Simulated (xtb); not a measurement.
# C2H8BFN− (SMILES CC[BH-](N)F) at GFN2-xTB

Aim: the energy change on altering one bond length of C2H8BFN− at GFN2-xTB, from 2 runs. 

Program for the calculation: xtb 6.7.1.

1 further run of the same task is left out (set aside as unsound or not needed).

## 1. Starting point

C2H8BFN−: 13 atoms, total charge -1, spin state singlet. SMILES: `CC[BH-](N)F`. The coordinates come from a GFN2-xTB relaxation. This is one conformer, not always the lowest.

Bond lengths: C1–C2 1.523 Å, C2–B3 1.650 Å, B3–N4 1.539 Å, B3–F5 1.477 Å, C1–H6 1.098 Å, C1–H7 1.090 Å, C1–H8 1.088 Å, C2–H9 1.097 Å, C2–H10 1.097 Å, B3–H11 1.220 Å, N4–H12 1.016 Å, N4–H13 1.016 Å. Some angles: C1–C2–B3 112.8°, C2–B3–N4 110.3°, C2–B3–F5 107.4°, N4–B3–F5 109.5°, C1–C2–H9 108.5°, C1–C2–H10 108.9°, B3–C2–H9 110.1°, B3–C2–H10 110.0°, C2–C1–H6 112.7°, C2–C1–H7 110.0°.

## 2. Energy and gradient at GFN2-xTB

Contents of input.inp:

```
$chrg -1
$spin 0
$end
```

Contents of coord:

```
$coord
     -1.960760929650      1.713112321018      1.715417786890  c
     -0.168091138785      1.633233597730     -0.535302719323  c
      1.803290051685     -0.779455334624     -0.423733288925  b
      0.341719175116     -3.285629018364     -0.629354388545  n
      3.542650668575     -0.535170438494     -2.592666448464  f
     -3.328053369862      3.268678175026      1.593908397077  h
     -0.890892484194      1.932887469312      3.460787732856  h
     -2.992400215606     -0.061983016888      1.831541457249  h
     -1.297145806466      1.551805299020     -2.272017719638  h
      0.891478299292      3.412731997507     -0.615105853566  h
      3.112832461529     -0.779644307237      1.473476151154  h
     -0.633473991497     -3.320607848931     -2.282902542115  h
      1.578847279864     -4.749939997814     -0.724048564650  h
$end
```

On the command line:

```sh
$ xtb coord --input input.inp --grad > out.txt 2> xtb.err
```

The program printed:

```text
* xtb version 6.7.1
[...]
          :  # basis functions                  28          :
[...]
          :  # electrons                        32          :
[...]
          :  Hamiltonian                  GFN2-xTB          :
[...]
          :  net charge                         -1          :
          :  unpaired electrons                  0          :
[...]
   *** convergence criteria satisfied after 10 iterations ***
[...]
         ::                     SUMMARY                     ::
         :::::::::::::::::::::::::::::::::::::::::::::::::::::
         :: total energy             -17.499441967690 Eh    ::
         :: gradient norm              0.000708559637 Eh/a0 ::
         :: HOMO-LUMO gap             11.583470475879 eV    ::
         ::.................................................::
         :: SCC energy               -17.657045069326 Eh    ::
         :: -> isotropic ES            0.194705948252 Eh    ::
         :: -> anisotropic ES          0.011849009983 Eh    ::
         :: -> anisotropic XC          0.004976574476 Eh    ::
         :: -> dispersion             -0.007615196064 Eh    ::
         :: repulsion energy           0.157603101636 Eh    ::
         :: add. restraining           0.000000000000 Eh    ::
         :: total charge              -1.000000000000 e     ::
         :::::::::::::::::::::::::::::::::::::::::::::::::::::
[...]
        16        2.0000           -0.1517686              -4.1298 (HOMO)
        17                          0.2739161               7.4536 (LUMO)
[...]
     #   Z          covCN         q      C6AA      α(0)
     1   6 c        3.749    -0.079    22.071     6.700
     2   6 c        3.708    -0.131    23.170     6.880
     3   5 b        3.348     0.356    16.143     6.699
     4   7 n        2.553    -0.479    32.685     8.491
     5   9 f        0.714    -0.501    14.873     4.554
     6   1 h        0.924    -0.026     3.561     2.951
     7   1 h        0.925    -0.002     3.093     2.750
     8   1 h        0.925     0.012     2.863     2.646
     9   1 h        0.924    -0.033     3.705     3.010
    10   1 h        0.924    -0.035     3.749     3.028
    11   1 h        0.915    -0.242    14.612     5.979
    12   1 h        0.860     0.082     1.975     2.201
    13   1 h        0.860     0.079     2.004     2.218
[...]
     #   Z sym  total        # sym  WBO       # sym  WBO       # sym  WBO
 ---------------------------------------------------------------------------
     1   6 c    3.992 --     2 c    1.020     7 h    0.990     8 h    0.990
                             6 h    0.986
     2   6 c    3.904 --     1 c    1.020    10 h    0.983     9 h    0.982
                             3 b    0.887
     3   5 b    3.461 --     4 n    0.908    11 h    0.908     2 c    0.887
                             5 f    0.738
     4   7 n    2.918 --    13 h    0.983    12 h    0.983     3 b    0.908
     5   9 f    0.794 --     3 b    0.738
     6   1 h    0.999 --     1 c    0.986
     7   1 h    1.000 --     1 c    0.990
     8   1 h    1.000 --     1 c    0.990
     9   1 h    0.999 --     2 c    0.982
    10   1 h    0.999 --     2 c    0.983
[...]
molecular dipole:
                 x           y           z       tot (Debye)
 q only:       -1.734       0.494       0.853
   full:       -1.793       0.555       0.559       4.977
molecular quadrupole (traceless):
[...]
          | TOTAL ENERGY              -17.499441967690 Eh   |
          | GRADIENT NORM               0.000708559637 Eh/α |
          | HOMO-LUMO GAP              11.583470475879 eV   |
           -------------------------------------------------
[...]
```

Standard error:

```text
normal termination of xtb
```

Wall time 0.038 s (1 thread of Intel Xeon Platinum 8488C (Sapphire Rapids), shared host).

## 3. The distorted shape at the same level

Contents of struc.xyz:

```xyz
13
start
C     -0.650859     1.569672     0.962167
C      0.297781     1.527402    -0.228863
B      1.340991     0.250662    -0.169823
N      0.180830    -1.738680    -0.333040
F      2.261421     0.379932    -1.317573
H     -1.374399     2.392842     0.897867
H     -0.084709     1.685972     1.885777
H     -1.196779     0.630332     1.023617
H     -0.299689     1.484312    -1.147893
H      0.858481     2.469072    -0.271093
H      2.033971     0.250562     0.834137
H     -0.335220    -1.757190    -1.208060
H      0.835490    -2.513560    -0.383150
```

On the command line:

```sh
$ xtb struc.xyz -c -1 --json --grad --gfn 2 > struc.out
```

The program printed:

```text
* xtb version 6.7.1
[...]
          :  # basis functions                  28          :
[...]
          :  # electrons                        32          :
[...]
          :  Hamiltonian                  GFN2-xTB          :
[...]
          :  net charge                         -1          :
          :  unpaired electrons                  0          :
[...]
   *** convergence criteria satisfied after 11 iterations ***
[...]
         ::                     SUMMARY                     ::
         :::::::::::::::::::::::::::::::::::::::::::::::::::::
         :: total energy             -17.425009368300 Eh    ::
         :: gradient norm              0.062370645799 Eh/a0 ::
         :: HOMO-LUMO gap              3.493584465844 eV    ::
         ::.................................................::
         :: SCC energy               -17.575728219546 Eh    ::
         :: -> isotropic ES            0.188069260197 Eh    ::
         :: -> anisotropic ES          0.012694802853 Eh    ::
         :: -> anisotropic XC          0.008482208680 Eh    ::
         :: -> dispersion             -0.006805658219 Eh    ::
         :: repulsion energy           0.150718851246 Eh    ::
         :: add. restraining           0.000000000000 Eh    ::
         :: total charge              -1.000000000000 e     ::
         :::::::::::::::::::::::::::::::::::::::::::::::::::::
[...]
        16        2.0000           -0.1235052              -3.3607 (HOMO)
        17                          0.0048817               0.1328 (LUMO)
[...]
     #   Z          covCN         q      C6AA      α(0)
     1   6 C        3.749    -0.086    22.200     6.720
     2   6 C        3.708    -0.124    23.030     6.859
     3   5 B        2.546     0.336    17.535     7.199
     4   7 N        1.750    -0.574    36.773     8.976
     5   9 F        0.714    -0.439    14.036     4.424
     6   1 H        0.924    -0.016     3.361     2.867
     7   1 H        0.925     0.003     3.015     2.715
     8   1 H        0.925     0.028     2.615     2.529
     9   1 H        0.924    -0.011     3.251     2.820
    10   1 H        0.924    -0.017     3.361     2.867
    11   1 H        0.915    -0.184     9.665     4.863
    12   1 H        0.860     0.043     2.430     2.442
    13   1 H        0.860     0.041     2.452     2.453
[...]
     #   Z sym  total        # sym  WBO       # sym  WBO       # sym  WBO
 ---------------------------------------------------------------------------
     1   6 C    3.995 --     2 C    1.022     7 H    0.990     8 H    0.990
                             6 H    0.987
     2   6 C    3.939 --     1 C    1.022     9 H    0.981    10 H    0.974
                             3 B    0.934
     3   5 B    3.421 --    11 H    0.936     2 C    0.934     5 F    0.831
                             4 N    0.696
     4   7 N    2.753 --    13 H    0.996    12 H    0.996     3 B    0.696
     5   9 F    0.895 --     3 B    0.831
     6   1 H    1.000 --     1 C    0.987
     7   1 H    1.000 --     1 C    0.990
     8   1 H    0.999 --     1 C    0.990
     9   1 H    1.000 --     2 C    0.981
    10   1 H    1.000 --     2 C    0.974
[...]
molecular dipole:
                 x           y           z       tot (Debye)
 q only:       -1.896       0.555       0.895
   full:       -1.926       0.477       0.521       5.215
molecular quadrupole (traceless):
[...]
          | TOTAL ENERGY              -17.425009368300 Eh   |
          | GRADIENT NORM               0.062370645799 Eh/α |
          | HOMO-LUMO GAP               3.493584465844 eV   |
           -------------------------------------------------
[...]
```

Standard error:

```text
normal termination of xtb
```

Run time: 0.034 s. Hardware: 1 thread of Intel Xeon Platinum 8488C (Sapphire Rapids), shared host.

## 4. Summary of results

Level: GFN2-xTB.

| quantity | value |
| --- | --- |
| first shape: total energy | -17.49944 Eh |
| first shape: HOMO energy | -4.13 eV |
| first shape: LUMO energy | 7.45 eV |
| first shape: HOMO–LUMO gap | 11.58 eV |
| first shape: dispersion energy | -19.99 kJ/mol |
| first shape: largest force on an atom | 0.023 eV/Å |
| first shape: mean polarisability (D4 model) | 58.1 bohr³ |
| distorted shape: total energy | -17.42501 Eh |
| distorted shape: HOMO energy | -3.36 eV |
| distorted shape: LUMO energy | 0.13 eV |
| distorted shape: HOMO–LUMO gap | 3.49 eV |
| distorted shape: dispersion energy | -17.87 kJ/mol |
| distorted shape: largest force on an atom | 2.386 eV/Å |
| distorted shape: mean polarisability (D4 model) | 57.7 bohr³ |
| energy change with the B3–N4 bond stretched from 1.539 to 2.309 Å | 2.025 eV |

**Reading.** With the B3–N4 bond stretched from 1.539 to 2.309 Å the energy rises by 2.03 eV (195 kJ/mol). Mulliken charges (first shape) run from -0.50 on F5 to +0.36 on B3.
